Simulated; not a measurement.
# CH4BNS: molecular dynamics

Purpose: to follow the molecule's vibrations and see whether its bonds hold. The start is relaxed first. Runs: 150 steps of 0.5 fs under a Langevin thermostat at 500 K; 150 steps of 0.25 fs under a Nosé-Hoover thermostat at 300 K. SMILES of the start: C=NBS.

All numbers below are computed with an electronic-structure code (RKS PBE-D4/def2-SVP).

## Step 1: The starting structure

Bond lengths: C1–N2 1.240 Å, N2–B3 1.341 Å, B3–S4 1.814 Å, C1–H5 1.089 Å, C1–H6 1.089 Å, B3–H7 1.166 Å, S4–H8 1.329 Å. Angles: C1–N2–B3 179.1°, N2–C1–H5 121.6°, N2–C1–H6 121.6°, H5–C1–H6 116.9°, N2–B3–S4 120.5°, N2–B3–H7 121.5°, S4–B3–H7 118.0°, B3–S4–H8 97.9°.

As a file:

```xyz
8

C    -0.1964    1.1341   -0.9950
N     0.2660    0.2834   -0.2210
B     0.7473   -0.6424    0.6212
S    -0.3780   -1.7673    1.4924
H    -0.4710    2.1299   -0.6496
H    -0.3406    0.9233   -2.0535
H     1.8918   -0.7502    0.8185
H    -1.5191   -1.3108    0.9871
```

## Step 2: Preparing the start

Input file input.yaml:

```yaml
crystal:
  periodic: [false, false, false]
  atoms:
    - { symbol: C, position_ang: [-0.19644, 1.13415, -0.99502] }
    - { symbol: "N", position_ang: [0.26601, 0.28343, -0.22103] }
    - { symbol: B, position_ang: [0.74735, -0.6424, 0.62123] }
    - { symbol: S, position_ang: [-0.37796, -1.76735, 1.49236] }
    - { symbol: H, position_ang: [-0.47101, 2.12986, -0.6496] }
    - { symbol: H, position_ang: [-0.34057, 0.9233, -2.05351] }
    - { symbol: H, position_ang: [1.89176, -0.75023, 0.81847] }
    - { symbol: H, position_ang: [-1.51912, -1.31076, 0.98709] }
basis:
  gaussian: { orbitals: def2-SVP }
hamiltonian:
  xc: pbe
  dispersion: d4
relax:
  f_tol: 0.02
  max_steps: 40
scf:
  lower_state_search: "off"
```

On the command line:

```
> dft run input.yaml --threads 1 --pin off --max-ram 2048MiB --backend cpu --events-out ev --progress --plain --runs-dir out
```

The program printed (excerpt; [...] marks lines left out):

```text
Warning: RAYON_NUM_THREADS=1 ignored (pool sized by the plan → 1); use --threads N
[...]
Functional definition: PBE
[...]
921 factors; their error is unknown
[...]
mean field -14089.68899157 eV, -517.7865201058 hartree, gradient 2.6e-6 eV, S^2 0.000000; 0 other end points of the search recorded, 0 dependent functions left out
[...]
reference -14089.68902235 eV, -517.7865212371 hartree; 19, 19 occupied and 61, 61 virtual orbitals, 921 factors
relax step   1: F+E_penalty+E_count = -14089.83433644 eV  Δ(F+E_penalty+E_count) = +0.000e0 eV  max|allowed force component| = 1.192e0 eV/Å  Δτ_max = 0.0000 Å  (17 SCF iters, accepted)
[...]
relax step   3: F+E_penalty+E_count = -14089.92993100 eV  Δ(F+E_penalty+E_count) = -1.481e-2 eV  max|allowed force component| = 5.513e-1 eV/Å  Δτ_max = 0.0530 Å  (21 SCF iters, accepted)
[...]
relax step   5: F+E_penalty+E_count = -14089.94602952 eV  Δ(F+E_penalty+E_count) = -2.900e-3 eV  max|allowed force component| = 1.685e-1 eV/Å  Δτ_max = 0.0295 Å  (20 SCF iters, accepted)
[...]
relax step   7: F+E_penalty+E_count = -14089.94820969 eV  Δ(F+E_penalty+E_count) = -9.121e-4 eV  max|allowed force component| = 1.187e-1 eV/Å  Δτ_max = 0.0150 Å  (21 SCF iters, accepted)
[...]
relax step   9: F+E_penalty+E_count = -14089.94890722 eV  Δ(F+E_penalty+E_count) = -6.975e-4 eV  max|allowed force component| = 3.668e-2 eV/Å  Δτ_max = 0.0120 Å  (23 SCF iters, accepted)
[...]
relax step  10: F+E_penalty+E_count = -14089.94896290 eV  Δ(F+E_penalty+E_count) = -5.568e-5 eV  max|allowed force component| = 1.153e-2 eV/Å  Δτ_max = 0.0019 Å  (13 SCF iters, accepted)
Total energy: -14089.94899397 eV, -517.7960750180 hartree
Atom 0 at    -0.184139     1.173222    -1.026387 Å, force    -0.003316     0.001723     0.000390 eV/Å
Atom 1 at     0.238200     0.300085    -0.229404 Å, force     0.000348    -0.006841     0.001750 eV/Å
Atom 2 at     0.708168    -0.656601     0.630766 Å, force     0.011527     0.006778    -0.003307 eV/Å
Atom 3 at    -0.351393    -1.831773     1.543487 Å, force    -0.003383    -0.001693     0.000624 eV/Å
Atom 4 at    -0.447796     2.203366    -0.688815 Å, force     0.001141    -0.001673     0.000919 eV/Å
Atom 5 at    -0.317136     0.965613    -2.114470 Å, force     0.001577    -0.000328     0.000584 eV/Å
Atom 6 at     1.905463    -0.755345     0.822492 Å, force    -0.009649     0.000741    -0.001010 eV/Å
Atom 7 at    -1.551348    -1.398568     1.062319 Å, force     0.001756     0.001292     0.000051 eV/Å
Dipole moment:    -0.250006     0.398867    -0.367976 e Å
Checks for a lower state left out: stability, starts, cluster_reference, orbital_swaps, neighbouring_geometries, increment
```

It took 21 s on 1 thread of Intel Xeon at 2.70GHz, shared host; peak memory 0.14 GiB.

The steps of the relaxation:

| step | energy from step 1 (eV) | largest force component (eV/Å) |
| --- | --- | --- |
| 1 | 0.0000 | 1.1924 |
| 2 | -0.0808 | 0.5541 |
| 3 | -0.0956 | 0.5513 |
| 4 | -0.1088 | 0.2440 |
| 5 | -0.1117 | 0.1685 |
| 6 | -0.1130 | 0.1532 |
| 7 | -0.1139 | 0.1187 |
| 8x | -0.1112 | 0.0514 |
| 9 | -0.1146 | 0.0367 |
| 10 | -0.1146 | 0.0115 |

Step 1 is the start. 1 step was tried and not accepted (marked x).

After: Bond lengths: C1–N2 1.255 Å, N2–B3 1.370 Å, B3–S4 1.827 Å, C1–H5 1.116 Å, C1–H6 1.116 Å, B3–H7 1.217 Å, S4–H8 1.363 Å. Angles: C1–N2–B3 179.4°, N2–C1–H5 122.0°, N2–C1–H6 122.0°, H5–C1–H6 116.0°, N2–B3–S4 124.3°, N2–B3–H7 119.6°, S4–B3–H7 116.1°, B3–S4–H8 97.5°.

## Step 3: Run 1

150 steps of 0.5 fs under a Langevin thermostat at 500 K, from the relaxed start. H is given a mass of 10 u.

Input file input.yaml:

```yaml
crystal:
  periodic: [false, false, false]
  atoms:
    - { symbol: C, position_ang: [-0.184139, 1.173222, -1.026387] }
    - { symbol: "N", position_ang: [0.2382, 0.300085, -0.229404] }
    - { symbol: B, position_ang: [0.708168, -0.656601, 0.630766] }
    - { symbol: S, position_ang: [-0.351393, -1.831773, 1.543487] }
    - { symbol: H, position_ang: [-0.447796, 2.203366, -0.688815] }
    - { symbol: H, position_ang: [-0.317136, 0.965613, -2.11447] }
    - { symbol: H, position_ang: [1.905463, -0.755345, 0.822492] }
    - { symbol: H, position_ang: [-1.551348, -1.398568, 1.062319] }
basis:
  gaussian: { orbitals: def2-SVP }
hamiltonian:
  xc: pbe
  dispersion: d4
md:
  timestep: 0.5
  n_steps: 150
  ensemble: nvt_langevin
  temperature: 500.0
  initial_velocities: maxwell_boltzmann
  seed: 615624
  friction: 0.01
  masses: [{ species: H, mass: 10.0 }]
scf:
  lower_state_search: "off"
```

On the command line:

```
> dft run input.yaml --threads 1 --pin off --max-ram 2048MiB --backend cpu --events-out ev --progress --plain --runs-dir out
```

The program printed (excerpt; [...] marks lines left out):

```text
Warning: RAYON_NUM_THREADS=1 ignored (pool sized by the plan → 1); use --threads N
[...]
[... 1 set-up line as earlier in the session ...]
[...]
921 factors; their error is unknown
[...]
mean field -14089.80687031 eV, -517.7908520699 hartree, gradient 2.1e-6 eV, S^2 0.000000; 0 other end points of the search recorded, 0 dependent functions left out
[...]
reference -14089.80690138 eV, -517.7908532118 hartree; 19, 19 occupied and 61, 61 virtual orbitals, 921 factors
md step     0: t =     0.00 fs  T =   437.5 K  F+E_penalty+E_count = -14089.94896303 eV  E_kin = 0.452410 eV  (18 SCF iters)
[...]
md step    18: t =     9.00 fs  T =   280.1 K  F+E_penalty+E_count = -14089.76074980 eV  E_kin = 0.289683 eV  (22 SCF iters)
[...]
md step    36: t =    18.00 fs  T =   299.5 K  F+E_penalty+E_count = -14089.77917402 eV  E_kin = 0.309679 eV  (22 SCF iters)
[...]
md step    54: t =    27.00 fs  T =   320.3 K  F+E_penalty+E_count = -14089.73190296 eV  E_kin = 0.331207 eV  (22 SCF iters)
[...]
md step    72: t =    36.00 fs  T =   406.4 K  F+E_penalty+E_count = -14089.76400435 eV  E_kin = 0.420209 eV  (22 SCF iters)
md step    73: t =    36.50 fs  T =   387.7 K  F+E_penalty+E_count = -14089.74403189 eV  E_kin = 0.400869 eV  (22 SCF iters)
md step    74: t =    37.00 fs  T =   355.2 K  F+E_penalty+E_count = -14089.72340088 eV  E_kin = 0.367308 eV  (22 SCF iters)
```

## Step 4: More of the same log: dynamics from the start

The log, continued (excerpt; [...] marks lines left out):

```text
md step    75: t =    37.50 fs  T =   345.1 K  F+E_penalty+E_count = -14089.70402556 eV  E_kin = 0.356812 eV  (22 SCF iters)
[...]
md step    94: t =    47.00 fs  T =   502.7 K  F+E_penalty+E_count = -14089.79446450 eV  E_kin = 0.519854 eV  (22 SCF iters)
[...]
md step   113: t =    56.50 fs  T =   338.2 K  F+E_penalty+E_count = -14089.68241000 eV  E_kin = 0.349715 eV  (22 SCF iters)
[...]
md step   132: t =    66.00 fs  T =   434.6 K  F+E_penalty+E_count = -14089.70541789 eV  E_kin = 0.449454 eV  (24 SCF iters)
[...]
md step   149: t =    74.50 fs  T =   489.3 K  F+E_penalty+E_count = -14089.77395885 eV  E_kin = 0.505946 eV  (22 SCF iters)
[...]
md step   150: t =    75.00 fs  T =   480.2 K  F+E_penalty+E_count = -14089.77922630 eV  E_kin = 0.496515 eV  (22 SCF iters)
Total energy: -14089.77925753 eV, -517.7898373189 hartree
Atom 0 at     0.202300     1.176814    -1.151986 Å, force    -0.214308    -0.881348    -2.292329 eV/Å
Atom 1 at     0.360552     0.216257    -0.372378 Å, force    -0.354635     0.559810    -0.339459 eV/Å
Atom 2 at     0.577690    -0.747431     0.532894 Å, force     0.569380    -1.485818     1.505315 eV/Å
Atom 3 at    -0.618909    -1.615947     1.654628 Å, force     0.526146     0.157922    -0.337430 eV/Å
Atom 4 at     0.356840     2.212178    -0.918887 Å, force     0.108371     1.348898     0.833569 eV/Å
Atom 5 at    -0.027798     1.047200    -2.276187 Å, force     0.094123    -0.198941     0.986587 eV/Å
Atom 6 at     1.720509    -1.168797     0.748824 Å, force    -0.259011     0.261186    -0.244557 eV/Å
Atom 7 at    -1.750301    -1.170645     1.080872 Å, force    -0.470066     0.238291    -0.111696 eV/Å
Dipole moment:    -0.144531     0.446439    -0.405146 e Å
Checks for a lower state left out: stability, starts, cluster_reference, orbital_swaps, neighbouring_geometries, increment
```

It took 3.6 min on 1 thread of Intel Xeon at 2.70GHz, shared host; peak memory 0.11 GiB.

## Step 5: Frames and traces

The trajectory, every 6 steps (energies from step 0):

| time (fs) | T (K) | potential energy change (meV/atom) |
| --- | --- | --- |
| 0.0 | 438 | 0.0 |
| 3.0 | 311 | 9.7 |
| 6.0 | 236 | 22.3 |
| 9.0 | 280 | 23.5 |
| 12.0 | 300 | 19.3 |
| 15.0 | 338 | 18.8 |
| 18.0 | 299 | 21.2 |
| 21.0 | 331 | 24.1 |
| 24.0 | 370 | 27.0 |
| 27.0 | 320 | 27.1 |
| 30.0 | 415 | 20.2 |
| 33.0 | 398 | 15.2 |
| 36.0 | 406 | 23.1 |
| 39.0 | 314 | 35.2 |
| 42.0 | 405 | 30.4 |
| 45.0 | 539 | 19.8 |
| 48.0 | 503 | 20.5 |
| 51.0 | 512 | 22.8 |
| 54.0 | 442 | 28.2 |
| 57.0 | 344 | 34.1 |
| 60.0 | 313 | 37.9 |
| 63.0 | 292 | 37.6 |
| 66.0 | 435 | 30.4 |
| 69.0 | 461 | 24.2 |
| 72.0 | 513 | 24.7 |
| 75.0 | 480 | 21.2 |

time (fs), T (K) and a bar:
```
      0.0        438 ###################
      3.5        280 #####
      6.5        226 
     10.0        282 #####
     13.0        282 #####
     16.5        288 ######
     19.5        289 ######
     23.0        361 ############
     26.0        341 ##########
     29.5        401 ################
     32.5        399 ################
     36.0        406 ################
     39.0        314 ########
     42.5        451 ####################
     45.5        556 ##############################
     49.0        468 ######################
     52.0        479 #######################
     55.5        351 ###########
     58.5        348 ###########
     62.0        294 ######
     65.0        348 ###########
     68.5        447 ####################
     71.5        504 #########################
     75.0        480 #######################
```

## Step 6: Snapshots as a file

Extended XYZ, with forces in eV/Å:

```xyz
8
time_fs=9.5 T=286 dE=0.1826
C    -0.190    1.167   -1.010    0.622    0.708   -0.597
N     0.260    0.322   -0.213   -0.952    0.175   -0.198
B     0.632   -0.632    0.644    2.283   -0.825    0.301
S    -0.379   -1.814    1.530    0.855   -0.810    0.835
H    -0.324    2.215   -0.691   -0.341    0.334    0.011
H    -0.265    0.961   -2.099   -0.278   -0.064   -0.124
H     1.892   -0.775    0.724   -0.934    0.016    0.228
H    -1.559   -1.420    1.107   -1.256    0.467   -0.456
8
time_fs=19.0 T=288 dE=0.1776
C    -0.144    1.178   -1.035    0.678    1.062   -0.048
N     0.250    0.329   -0.210   -0.111   -0.978    0.700
B     0.687   -0.652    0.666   -1.692    0.802   -1.280
S    -0.398   -1.803    1.540   -0.523   -0.208    0.273
H    -0.215    2.255   -0.705   -0.337   -0.263   -0.335
H    -0.225    0.972   -2.132   -0.281   -0.054    0.131
H     1.830   -0.801    0.642    1.653   -0.371    0.475
H    -1.647   -1.376    1.112    0.613    0.010    0.084
8
time_fs=28.0 T=331 dE=0.2054
C    -0.025    1.223   -1.040   -0.470   -1.586   -1.880
N     0.229    0.313   -0.214   -0.050    1.100   -0.822
B     0.666   -0.634    0.626   -0.169   -1.459    0.558
S    -0.423   -1.797    1.562   -0.758    0.547   -0.358
H    -0.143    2.250   -0.722   -0.095    1.107    0.122
H    -0.201    0.962   -2.188    0.274    0.568    1.749
H     1.853   -0.870    0.629    0.181    0.017    0.302
H    -1.685   -1.317    1.127    1.087   -0.293    0.329
8
time_fs=37.5 T=345 dE=0.2449
C     0.072    1.219   -1.128   -0.820    0.785    2.880
N     0.207    0.327   -0.243    0.992   -0.585    0.036
B     0.621   -0.701    0.593    0.839    0.115   -0.456
S    -0.475   -1.784    1.577    1.098   -0.375    0.317
H    -0.081    2.286   -0.761    0.339   -0.437   -0.634
H    -0.144    0.985   -2.142   -0.074   -0.292   -1.830
H     1.888   -0.949    0.648   -1.359    0.315    0.044
H    -1.627   -1.294    1.156   -1.016    0.474   -0.357
8
time_fs=47.0 T=503 dE=0.1545
C     0.105    1.239   -1.090   -0.814   -1.430   -1.274
N     0.248    0.279   -0.286    0.759   -0.084    0.504
B     0.636   -0.775    0.534   -0.868    0.685    0.145
S    -0.510   -1.758    1.607    1.435   -0.334    0.037
H     0.042    2.309   -0.854    0.161    0.419    0.520
H    -0.113    0.992   -2.186    0.271    0.347    0.597
H     1.812   -0.978    0.685    0.282   -0.153   -0.084
H    -1.620   -1.243    1.131   -1.226    0.550   -0.445
8
time_fs=56.0 T=326 dE=0.2606
C     0.088    1.185   -1.107    0.510    1.277   -1.064
N     0.330    0.243   -0.313   -0.692    0.622   -0.329
B     0.603   -0.816    0.500   -0.453    0.134    0.965
S    -0.521   -1.734    1.649   -0.745    0.722   -1.149
H     0.160    2.342   -0.906   -0.198   -1.609    0.433
H    -0.068    1.029   -2.223   -0.098   -0.244    0.602
H     1.749   -1.002    0.704    0.969   -0.462   -0.014
H    -1.694   -1.193    1.083    0.707   -0.440    0.556
8
time_fs=65.5 T=389 dE=0.2550
C     0.113    1.185   -1.166    1.299   -0.060    1.534
N     0.362    0.241   -0.356   -0.901   -0.307    0.301
B     0.563   -0.832    0.517    0.858    1.238   -0.186
S    -0.556   -1.687    1.667   -0.920    0.447   -0.852
H     0.264    2.271   -0.942   -0.256   -0.121    0.568
H    -0.025    1.045   -2.213   -0.531   -0.643   -1.699
H     1.745   -1.073    0.729   -0.070   -0.225   -0.180
H    -1.720   -1.176    1.080    0.520   -0.328    0.515
8
time_fs=75.0 T=480 dE=0.1697
C     0.202    1.177   -1.152   -0.214   -0.881   -2.292
N     0.361    0.216   -0.372   -0.355    0.560   -0.340
B     0.578   -0.747    0.533    0.569   -1.486    1.505
S    -0.619   -1.616    1.655    0.526    0.158   -0.337
H     0.357    2.212   -0.919    0.108    1.349    0.834
H    -0.028    1.047   -2.276    0.094   -0.199    0.987
H     1.720   -1.169    0.749   -0.259    0.261   -0.245
H    -1.750   -1.171    1.081   -0.470    0.238   -0.112
```

Reading of run 1. Against a set 500 K the second half averages 424 K with a spread of 84 K. The bonds all hold.

[end of part 1 of 2]
